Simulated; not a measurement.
# Al2Si: a trial structure relaxed, part 2 of 3

Aim: relax a trial structure of Al2Si and see where it ends, then test the end with a random kick.

DFT PBE, scalar-relativistic, plane waves, PAW. The steps go on from the part before.

### Step 7. Random kick, then relaxation

Atoms are moved at random (σ = 0.1 Å a coordinate) and the cell is strained at random (σ = 1.5 % a component).

input.yaml reads:

```yaml
crystal:
  lattice:
    - [-0.0664365589, 3.0987532088, 3.1330679281]
    - [2.9883975315, 2.9472003765, 0.0851162734]
    - [-3.2276676987, 6.0485546469, -2.9176795985]
  atoms:
    - { symbol: Al, position: [0.1016422618, 0.125724215, 0.6308680648] }
    - { symbol: Al, position: [0.6529863016, 0.6283212917, 0.1337260599] }
    - { symbol: Al, position: [0.7375359498, 0.7442283626, 0.7486978918] }
    - { symbol: Al, position: [0.2300784142, 0.2793713681, 0.2373064048] }
    - { symbol: Si, position: [0.4251303416, 0.351900923, 0.8717720179] }
    - { symbol: Si, position: [0.8526267311, 0.8704538396, 0.3776295609] }
basis:
  ecutwfc: 420
kpoints:
  mp_grid: { grid: [6, 6, 6] }
hamiltonian:
  xc: pbe
scf:
  occupations: { method: gaussian, width: 0.2 }
  lower_state_search: "off"
output:
  forces: true
  stress: true
  eigenvalues: true
relax:
  adjacent_minimum: "off"
  f_tol: 0.025
  max_steps: 60
  cell: { stress_tol: 0.25 }
```

Command:

```bash
$ dft run input.yaml --threads 1 --pin off --max-ram 2048MiB --backend cpu --events-out ev --progress --plain --runs-dir out
```

Standard output:

```text
Warning: RAYON_NUM_THREADS=1 ignored (pool sized by the plan → 1); use --threads N
Engine: dft, aarch64-unknown-linux-gnu
Pseudopotentials: kind: paw
Pseudopotential: Al, paw, valence charge 3, recommended cutoff 420 eV (normal), Al.paw
Pseudopotential: Si, paw, valence charge 4, recommended cutoff 420 eV (normal), Si.paw
Functional definition: PBE
  parameter kappa = 0.804
  parameter beta = 0.06672455060314922
  exchange = pbe_x(kappa = kappa, mu = beta*pi^2/3)
  correlation = pbe_c(beta = beta)
Crystal: 6 atoms, lattice volume = 113.208 Å³
Basis set: ecut = 420 eV, 2209 PW (Γ), exchange–correlation on 60×60×100 points (8 copies of the dense FFT grid, shifted against one another)
Bands: 16, of which v1, the nominal top of the filled ones, is band 10 counted from 1 (9 counted from 0)
Symmetry: 1 space group operations
Space group: P1 (ITA 1), of the structure as read, at distance tolerance 4.8e-5 Å
k-points: 112 of 216 (time reversal used)
Non-local potential: Al, projectors of the file, l = 0: 2, l = 1: 2, l = 2: 1
Non-local potential: Si, projectors of the file, l = 0: 2, l = 1: 2, l = 2: 2
PAW form: soft (Blöchl's): semilocal exchange-correlation on the pseudo side does not see the compensation charge
PAW one-centre angular grid: Al, 110 points (default); XC on 64 Gauss nodes
PAW one-centre angular grid: Si, 110 points (default); XC on 64 Gauss nodes
Initial density: superposition of atomic densities (neutral atoms: chi_scale 0, normalization atom), corrected by the library's trained network
Initial wavefunctions: pseudopotential atomic-orbital guess
Functional: x = pbe(κ = 0.804, μ = 0.2195149727645171), c = pbe(β = 0.06672455060314922)
SCF iter   1: F=—  HF=-3419.627959 eV  |F-HF|=—  |Δ(HF+E_count)|=         —  Δρ=1.74e-3  dr2=4.98e-3  ethr=1.77e-3  ⟨swp⟩=6.8  Hψ=11514  notcnv=0
preconditioner: auto → Kerker (q_TF=auto, 2.044 Å⁻¹)  [metal: Δε(μ)=0.010 eV  Ē_g=6.761 eV  σ=0.200 eV  W_gap=0.03  n_scr=16 (ndim 8)  ℏωp=15.6 eV  f_vac=0.000  D(μ)=2.20/eV (n_scr^D=16)]
SCF iter   2: F=—  HF=-3419.627924 eV  |F-HF|=—  |Δ(HF+E_count)|=   3.48e-5  Δρ=1.00e-3  dr2=1.60e-3  ethr=2.49e-5  ⟨swp⟩=2.2  Hψ=3607  notcnv=0
SCF iter   3: F=—  HF=-3419.627669 eV  |F-HF|=—  |Δ(HF+E_count)|=   2.55e-4  Δρ=1.31e-4  dr2=2.78e-5  ethr=7.99e-6  ⟨swp⟩=2.2  Hψ=2866  notcnv=0
SCF iter   4: F=—  HF=-3419.627621 eV  |F-HF|=—  |Δ(HF+E_count)|=   4.87e-5  Δρ=3.66e-5  dr2=2.44e-6  ethr=1.39e-7  ⟨swp⟩=2.1  Hψ=2837  notcnv=0
SCF iter   5: F=—  HF=-3419.627621 eV  |F-HF|=—  |Δ(HF+E_count)|=   2.26e-7  Δρ=8.31e-6  dr2=1.90e-7  ethr=1.22e-8  ⟨swp⟩=2.1  Hψ=2866  notcnv=0
SCF iter   6: F=-3419.627621 eV  HF=-3419.627621 eV  |F-HF|=4.94e-9  |Δ(HF+E_count)|=   7.80e-8  Δρ=2.40e-6  dr2=1.44e-8  ethr=5.00e-10  ⟨swp⟩=7.5  Hψ=8943  notcnv=0
SCF 1 converged in 6 iterations: F = -3419.627621 eV  dr2 = 1.44e-8
relax step   1: F+E_penalty+E_count = -3419.62762097 eV  Δ(F+E_penalty+E_count) = +0.000e0 eV  max|allowed force component| = 8.402e-1 eV/Å  Δτ_max = 0.0000 Å  P = +2.007 GPa  Ω = 113.208 Å³  (6 SCF iters, dr2 threshold 1.00e-7 eV, accepted)
Crystal: 6 atoms, lattice volume = 112.169 Å³
Basis set: ecut = 420 eV, 2199 PW (Γ), exchange–correlation on 60×60×100 points (8 copies of the dense FFT grid, shifted against one another)
Initial density: handed on by an earlier stage of this run
Initial wavefunctions: those handed on with the density
iter 1 solved again at ethr=3.27e-4 eV; its pass at ethr=3.10e-3 eV (dr2=6.54e-2 eV) is discarded
SCF iter   1: F=—  HF=-3419.899594 eV  |F-HF|=—  |Δ(HF+E_count)|=         —  Δρ=5.57e-3  dr2=6.70e-2  ethr=3.27e-4  ⟨swp⟩=1.0  Hψ=13430  notcnv=0
preconditioner: auto → Kerker (q_TF=auto, 2.047 Å⁻¹)  [metal: Δε(μ)=0.014 eV  Ē_g=6.786 eV  σ=0.200 eV  W_gap=0.04  n_scr=18 (ndim 8)  ℏωp=15.7 eV  f_vac=0.000  D(μ)=2.20/eV (n_scr^D=16)]
SCF iter   2: F=—  HF=-3419.887923 eV  |F-HF|=—  |Δ(HF+E_count)|=   1.17e-2  Δρ=3.28e-3  dr2=2.14e-2  ethr=3.27e-4  ⟨swp⟩=1.0  Hψ=1792  notcnv=0
SCF iter   3: F=—  HF=-3419.882810 eV  |F-HF|=—  |Δ(HF+E_count)|=   5.11e-3  Δρ=3.22e-4  dr2=1.06e-4  ethr=1.07e-4  ⟨swp⟩=2.5  Hψ=2834  notcnv=0
SCF iter   4: F=—  HF=-3419.882732 eV  |F-HF|=—  |Δ(HF+E_count)|=   7.85e-5  Δρ=5.93e-5  dr2=5.14e-6  ethr=5.29e-7  ⟨swp⟩=1.9  Hψ=2193  notcnv=0
SCF iter   5: F=-3419.882733 eV  HF=-3419.882733 eV  |F-HF|=1.41e-7  |Δ(HF+E_count)|=   7.83e-7  Δρ=1.38e-5  dr2=4.36e-7  ethr=3.00e-9  ⟨swp⟩=7.6  Hψ=10461  notcnv=0
SCF 2 converged in 5 iterations: F = -3419.882733 eV  dr2 = 4.36e-7
relax step   2: F+E_penalty+E_count = -3419.88273272 eV  Δ(F+E_penalty+E_count) = -2.551e-1 eV  max|allowed force component| = 3.910e-1 eV/Å  Δτ_max = 0.1182 Å  P = +1.487 GPa  Ω = 112.169 Å³  energy of the carried Pulay correction = +2.545e-4 eV  (5 SCF iters, dr2 threshold 6.00e-7 eV, accepted)
Crystal: 6 atoms, lattice volume = 113.932 Å³
Basis set: ecut = 420 eV, 2227 PW (Γ), exchange–correlation on 60×60×100 points (8 copies of the dense FFT grid, shifted against one another)
iter 1 solved again at ethr=3.16e-4 eV; its pass at ethr=3.10e-3 eV (dr2=6.33e-2 eV) is discarded
SCF iter   1: F=—  HF=-3420.067869 eV  |F-HF|=—  |Δ(HF+E_count)|=         —  Δρ=6.78e-3  dr2=6.40e-2  ethr=3.16e-4  ⟨swp⟩=1.0  Hψ=14007  notcnv=0
preconditioner: auto → Kerker (q_TF=auto, 2.042 Å⁻¹)  [metal: Δε(μ)=0.006 eV  Ē_g=6.734 eV  σ=0.200 eV  W_gap=0.02  n_scr=18 (ndim 8)  ℏωp=15.6 eV  f_vac=0.000  D(μ)=2.29/eV (n_scr^D=16)]
SCF iter   2: F=—  HF=-3420.059926 eV  |F-HF|=—  |Δ(HF+E_count)|=   7.94e-3  Δρ=4.16e-3  dr2=2.33e-2  ethr=3.16e-4  ⟨swp⟩=1.0  Hψ=1792  notcnv=0
SCF iter   3: F=—  HF=-3420.056375 eV  |F-HF|=—  |Δ(HF+E_count)|=   3.55e-3  Δρ=3.60e-4  dr2=1.38e-4  ethr=1.16e-4  ⟨swp⟩=2.2  Hψ=2853  notcnv=0
SCF iter   4: F=—  HF=-3420.056314 eV  |F-HF|=—  |Δ(HF+E_count)|=   6.10e-5  Δρ=5.16e-5  dr2=5.23e-6  ethr=6.92e-7  ⟨swp⟩=2.4  Hψ=2987  notcnv=0
SCF iter   5: F=—  HF=-3420.056316 eV  |F-HF|=—  |Δ(HF+E_count)|=   1.71e-6  Δρ=1.95e-5  dr2=7.74e-7  ethr=3.00e-9  ⟨swp⟩=6.9  Hψ=10076  notcnv=0
SCF iter   6: F=-3420.056316 eV  HF=-3420.056316 eV  |F-HF|=1.44e-8  |Δ(HF+E_count)|=   5.75e-7  Δρ=3.61e-6  dr2=2.54e-8  ethr=3.00e-9  ⟨swp⟩=5.0  Hψ=7625  notcnv=0
SCF 3 converged in 6 iterations: F = -3420.056316 eV  dr2 = 2.54e-8
relax step   3: F+E_penalty+E_count = -3420.05631610 eV  Δ(F+E_penalty+E_count) = -1.736e-1 eV  max|allowed force component| = 2.621e-1 eV/Å  Δτ_max = 0.2000 Å  P = -0.408 GPa  Ω = 113.932 Å³  energy of the carried Pulay correction = -1.759e-4 eV  (6 SCF iters, dr2 threshold 6.00e-7 eV, accepted)
[... from here on, the SCF cycles and remarks between the steps are left out ...]
relax step   4: F+E_penalty+E_count = -3420.19281878 eV  Δ(F+E_penalty+E_count) = -1.365e-1 eV  max|allowed force component| = 3.078e-1 eV/Å  Δτ_max = 0.1329 Å  P = +0.410 GPa  Ω = 111.720 Å³  energy of the carried Pulay correction = +3.650e-4 eV  (5 SCF iters, dr2 threshold 6.00e-7 eV, accepted)
relax step   5: F+E_penalty+E_count = -3420.35848817 eV  Δ(F+E_penalty+E_count) = -1.657e-1 eV  max|allowed force component| = 2.586e-1 eV/Å  Δτ_max = 0.1450 Å  P = +1.364 GPa  Ω = 110.392 Å³  energy of the carried Pulay correction = +6.948e-4 eV  (5 SCF iters, dr2 threshold 6.00e-7 eV, accepted)
relax step   6: F+E_penalty+E_count = -3420.44447386 eV  Δ(F+E_penalty+E_count) = -8.599e-2 eV  max|allowed force component| = 2.750e-1 eV/Å  Δτ_max = 0.0836 Å  P = +1.477 GPa  Ω = 110.859 Å³  energy of the carried Pulay correction = +5.785e-4 eV  (5 SCF iters, dr2 threshold 6.00e-7 eV, accepted)
relax step   7: F+E_penalty+E_count = -3420.49331208 eV  Δ(F+E_penalty+E_count) = -4.884e-2 eV  max|allowed force component| = 4.129e-2 eV/Å  Δτ_max = 0.0790 Å  P = -0.339 GPa  Ω = 113.081 Å³  energy of the carried Pulay correction = +3.094e-5 eV  (5 SCF iters, dr2 threshold 6.00e-7 eV, accepted)
relax step   8: F+E_penalty+E_count = -3420.49656921 eV  Δ(F+E_penalty+E_count) = -3.257e-3 eV  max|allowed force component| = 1.013e-2 eV/Å  Δτ_max = 0.0252 Å  P = +0.065 GPa  Ω = 112.594 Å³  energy of the carried Pulay correction = +1.499e-4 eV  (5 SCF iters, dr2 threshold 6.00e-7 eV, accepted)
relax step   9: F+E_penalty+E_count = -3420.50625961 eV  Δ(F+E_penalty+E_count) = -9.690e-3 eV  max|allowed force component| = 1.056e-2 eV/Å  Δτ_max = 0.0000 Å  P = +0.145 GPa  Ω = 112.594 Å³  stress off target by 3.77e-1 GPa  SCF on the basis re-selected at this cell (its energy is not comparable with the rows above)  (4 SCF iters)
relax step  10: F+E_penalty+E_count = -3420.50705125 eV  Δ(F+E_penalty+E_count) = -7.916e-4 eV  max|allowed force component| = 3.002e-3 eV/Å  Δτ_max = 0.0206 Å  P = -0.028 GPa  Ω = 112.919 Å³  energy of the carried Pulay correction = -8.587e-5 eV  (5 SCF iters, dr2 threshold 3.56e-7 eV, accepted)
iter 1 solved again at ethr=1.20e-7 eV; its pass at ethr=3.10e-3 eV (dr2=2.39e-5 eV) is discarded
SCF iter   1: F=—  HF=-3420.507136 eV  |F-HF|=—  |Δ(HF+E_count)|=         —  Δρ=5.60e-6  dr2=1.54e-8  ethr=1.20e-7  ⟨swp⟩=3.1  Hψ=16593  notcnv=0
SCF iter   2: F=—  HF=-3420.507143 eV  |F-HF|=—  |Δ(HF+E_count)|=   7.00e-6  Δρ=3.04e-6  dr2=6.08e-9  ethr=7.68e-11  ⟨swp⟩=2.4  Hψ=3185  notcnv=0
SCF iter   3: F=—  HF=-3420.507143 eV  |F-HF|=—  |Δ(HF+E_count)|=   1.88e-8  Δρ=9.62e-7  dr2=1.51e-9  ethr=3.04e-11  ⟨swp⟩=2.2  Hψ=2949  notcnv=0
SCF iter   4: F=-3420.507143 eV  HF=-3420.507143 eV  |F-HF|=1.59e-10  |Δ(HF+E_count)|=   1.30e-9  Δρ=3.89e-7  dr2=1.14e-10  ethr=7.50e-12  ⟨swp⟩=5.3  Hψ=7422  notcnv=0
SCF 11 converged in 4 iterations: F = -3420.507143 eV  dr2 = 1.14e-10
relax step  11: F+E_penalty+E_count = -3420.50714268 eV  Δ(F+E_penalty+E_count) = -9.142e-5 eV  max|allowed force component| = 2.979e-3 eV/Å  Δτ_max = 0.0000 Å  P = -0.027 GPa  Ω = 112.919 Å³  stress off target by 8.43e-2 GPa  SCF on the basis re-selected at this cell (its energy is not comparable with the rows above)  (4 SCF iters)
basis re-selected at this cell: Δ(F+E_penalty+E_count) = -9.142e-5 eV, ΔP = +0.001 GPa vs the last step (what re-selecting the basis moved, of the pressure what is left beyond the Pulay correction that the steps carried, after the strain that the cell walked since its last selection, with what the two solves' SCF thresholds leave and, on support functions, any second-order correction that the steps lacked; it is no measure of the basis error at this ecutwfc). This SCF's stress stands 8.43e-2 GPa from its target on what of the cell is left free (relax.cell.stress_tol is 2.50e-1 GPa) and its largest allowed force component is 2.98e-3 eV/Å (relax.f_tol is 2.50e-2 eV/Å): within both
SCF converged after 4 iterations
Free energy (F): -3420.507143 eV
Harris-Foulkes:  -3420.507143 eV  (|F-HF|=1.59e-10)
Internal energy: -3420.474671 eV  (E = F + TS)
E sigma→0 (E₀):  -3420.490907 eV
Entropy (-TS):   -0.032472 eV (-5.412 meV/atom)
Fermi energy:    6.651973 eV
--- Per-component energies (eV) ---
  E_band       = 41.883426
  E_kinetic    = 167.647627
  E_local      = -29.406824  (includes V_loc(G=0)·N_el)
  E_nonlocal   = 93.795016
  E_hartree    = 17.860911
  E_xc         = -267.321499
  E_vxc        = -206.633221  (∫ρ·V_xc dr)
  E_paw        = -2894.538939  (= ΣΔE_a)
  E_vpaw       = -19.241033  (= ΣTr[D̂ρ^β])
  E_aug_tail   = 0.000005  (compensation charges beyond the density's cutoff)
  E_ewald      = -508.510969
  E_smearing   = -0.032472  (= −TS)
  E_closure    = 0.000000  (closes the sum)
  Σ components = -3420.507143   (vs F -3420.507143, Δ=0.00e0)
--- Forces (eV/Å), atoms counted from 1 ---
  atom   1  Al    -0.00077511     0.00297958     0.00055781
  atom   2  Al    -0.00051027    -0.00128407     0.00137882
  atom   3  Al     0.00168951    -0.00036249    -0.00054578
  atom   4  Al    -0.00175608    -0.00238182    -0.00122916
  atom   5  Si     0.00093617     0.00199445    -0.00126102
  atom   6  Si     0.00041602    -0.00094467     0.00110099
  max |Σ_I F_I| component: 1.67e-6 eV/Å
--- Stress (GPa, compression-positive) ---
       -0.011643       0.041080       0.032724
        0.041080      -0.032106      -0.012389
        0.032724      -0.012389      -0.036618
  P = ⅓ Tr σ = -0.0268 GPa (-0.268 kbar)
--- Band table (eV; the first three rows and the last of 112) ---
  k-point 0: bands = ["-4.5252", "-2.1407", "-0.3014", "3.4100", "3.5484", "3.9033", "4.7442", "5.3520", "6.4974", "6.5291", "7.1780", "7.3340", "8.4452", "8.5210", "8.9873", "8.9962"]
  k-point 1: bands = ["-4.4382", "-2.5348", "0.2456", "3.2309", "3.4225", "4.2111", "5.0006", "5.3982", "5.6905", "6.3618", "7.1357", "7.2815", "8.3973", "8.6040", "8.9481", "9.2160"]
  k-point 2: bands = ["-4.1789", "-3.1839", "1.3414", "3.0222", "3.2445", "4.2168", "4.8859", "5.5009", "5.5382", "6.0675", "6.6736", "7.5309", "7.5983", "8.5836", "8.8262", "9.5428"]
  k-point 111: bands = ["-2.1086", "-2.0756", "0.6099", "0.6643", "2.1652", "2.1837", "3.3904", "3.4118", "4.2253", "4.2584", "7.8663", "7.8868", "9.7147", "9.7205", "10.5557", "10.6001"]
--- Relaxed structure (9 steps of the walk, 9 accepted, 2 SCFs on fresh bases) ---
  F+E_penalty+E_count = -3420.50714268 eV   max|allowed force component| = 2.979e-3 eV/Å   (the final SCF, on the basis selected at the relaxed cell)
  cell:  # Å, volume = 112.9191 Å³
    - [-0.5646136588661104, 3.3475861023792635, 3.368282802748246]
    - [2.7852243758541126, 2.790170610842612, 0.0014054041495746572]
    - [-3.335490613028337, 6.120750714460486, -2.216811721228832]
  atoms:
    - { symbol: Al, position: [0.21374237815439173, 0.063040699149771, 0.6421708945853738] }
    - { symbol: Al, position: [0.715427130799227, 0.5794351402932696, 0.14383190719031938] }
    - { symbol: Al, position: [0.7404841327502201, 0.7446837265872771, 0.7494132051221305] }
    - { symbol: Al, position: [0.24472308546627422, 0.2645717204224387, 0.24707553766382195] }
    - { symbol: Si, position: [0.29152456741518484, 0.41657865562263197, 0.8581306956621036] }
    - { symbol: Si, position: [0.7940987055147015, 0.931690057924611, 0.3593777598762508] }
```

It took 3.9 min on 1 thread of Arm Neoverse V2, shared host; peak memory 0.46 GiB.

Relaxation path:

```csv
step,energy from step 1 (eV/cell),largest force component (eV/Å),pressure (GPa),volume (Å³)
1,0.0000,0.8402,2.01,113.21
2,-0.2551,0.3910,1.49,112.17
3,-0.4287,0.2621,-0.41,113.93
4,-0.5652,0.3078,0.41,111.72
5,-0.7309,0.2586,1.36,110.39
6,-0.8169,0.2750,1.48,110.86
7,-0.8657,0.0413,-0.34,113.08
8,-0.8689,0.0101,0.06,112.59
9,-0.8786,0.0106,0.14,112.59
10,-0.8794,0.0030,-0.03,112.92
11,-0.8795,0.0030,-0.03,112.92
```

Step 1 is the start. Steps 9, 11 each repeat the geometry before them on a plane-wave basis chosen anew, so the energy can jump there without any move.

|  | before | after | change |
| --- | --- | --- | --- |
| a (Å) | 4.407 | 4.782 | +8.5 % |
| b (Å) | 4.198 | 3.942 | -6.1 % |
| c (Å) | 7.451 | 7.315 | -1.8 % |
| α (°) | 75.31 | 74.34 | -1.3 % |
| β (°) | 72.61 | 64.78 | -10.8 % |
| γ (°) | 60.18 | 65.65 | +9.1 % |
| volume (Å³/atom) | 18.87 | 18.82 | -0.3 % |
| shortest distance (Å) | 2.471 | 2.583 | +4.6 % |
| space group (0.01 Å) | P1 | P1 | same |

Change from the reference: -97.3 meV/atom, -1.2 % in volume. At a tolerance of 0.1 Å, which suits this loose relaxation, its space group is Cc. The end is relaxed again on a finer mesh, to see whether the gain is real. In a metal a coarse mesh leaves noise of tens of meV/atom between unlike cells.

### Step 8. The kicked end on a coarse mesh

The end of the kicked run is made exact in the group found at a tolerance of 0.05 Å and reduced to its primitive cell.

input.yaml reads:

```yaml
crystal:
  lattice:
    - [4.3570159642, -1.9712007024, 0.0]
    - [4.3570159642, 1.9712007024, 0.0]
    - [-1.8293288656, 0.0, 6.573814555]
  atoms:
    - { symbol: Al, position: [0.582791207, 0.0630406991, 0.3578291054] }
    - { symbol: Al, position: [0.0630406991, 0.582791207, 0.8578291054] }
    - { symbol: Al, position: [0.2671641145, 0.7446837266, 0.2505867949] }
    - { symbol: Al, position: [0.7446837266, 0.2671641145, 0.7505867949] }
    - { symbol: Si, position: [0.9355112602, 0.4165786556, 0.1418693043] }
    - { symbol: Si, position: [0.4165786556, 0.9355112602, 0.6418693043] }
basis:
  ecutwfc: 420
kpoints:
  mp_grid: { grid: [6, 6, 4] }
hamiltonian:
  xc: pbe
scf:
  occupations: { method: gaussian, width: 0.1 }
  lower_state_search: "off"
output:
  forces: true
  stress: true
  eigenvalues: true
```

Command:

```bash
$ dft run input.yaml --threads 1 --pin off --max-ram 2048MiB --backend cpu --events-out ev --progress --plain --runs-dir out
```

Standard output (excerpt; [...] marks lines left out):

```text
[...]
SCF converged after 6 iterations
Free energy (F): -3420.500408 eV
[...]
E sigma→0 (E₀):  -3420.496458 eV
Entropy (-TS):   -0.007901 eV (-1.317 meV/atom)
Fermi energy:    6.617979 eV
[...]
--- Forces (eV/Å), atoms counted from 1 ---
  atom   1  Al    -0.02213366    -0.00051517     0.00743499
  atom   2  Al    -0.02213366     0.00051517     0.00743499
  atom   3  Al     0.00425109     0.00006320     0.06077772
[...]
  atom   6  Si     0.01787484    -0.00693617    -0.06821553
[...]
--- Stress (GPa, compression-positive) ---
       -0.576814       0.000000       0.655055
        0.000000       0.020744       0.000000
        0.655055       0.000000       0.374573
  P = ⅓ Tr σ = -0.0605 GPa (-0.605 kbar)
--- Band table (eV; the first three rows and the last of 47) ---
  k-point 0: bands = ["-4.5251", "-2.1493", "-0.2850", "3.4065", "3.5460", "3.9030", "4.7360", "5.3498", "6.4898", "6.5395", "7.1774", "7.3339", "8.4472", "8.5150", "8.9906", "8.9906"]
[...]
```

Wall time 7.1 s (1 thread of Arm Neoverse V2, shared host); peak memory 0.34 GiB.

From the probe: pressure -0.1 GPa, largest force 0.07 eV/Å, gap on this mesh none (metal). The coarse relaxation is skipped.

(Continued in part 3 of 3.)
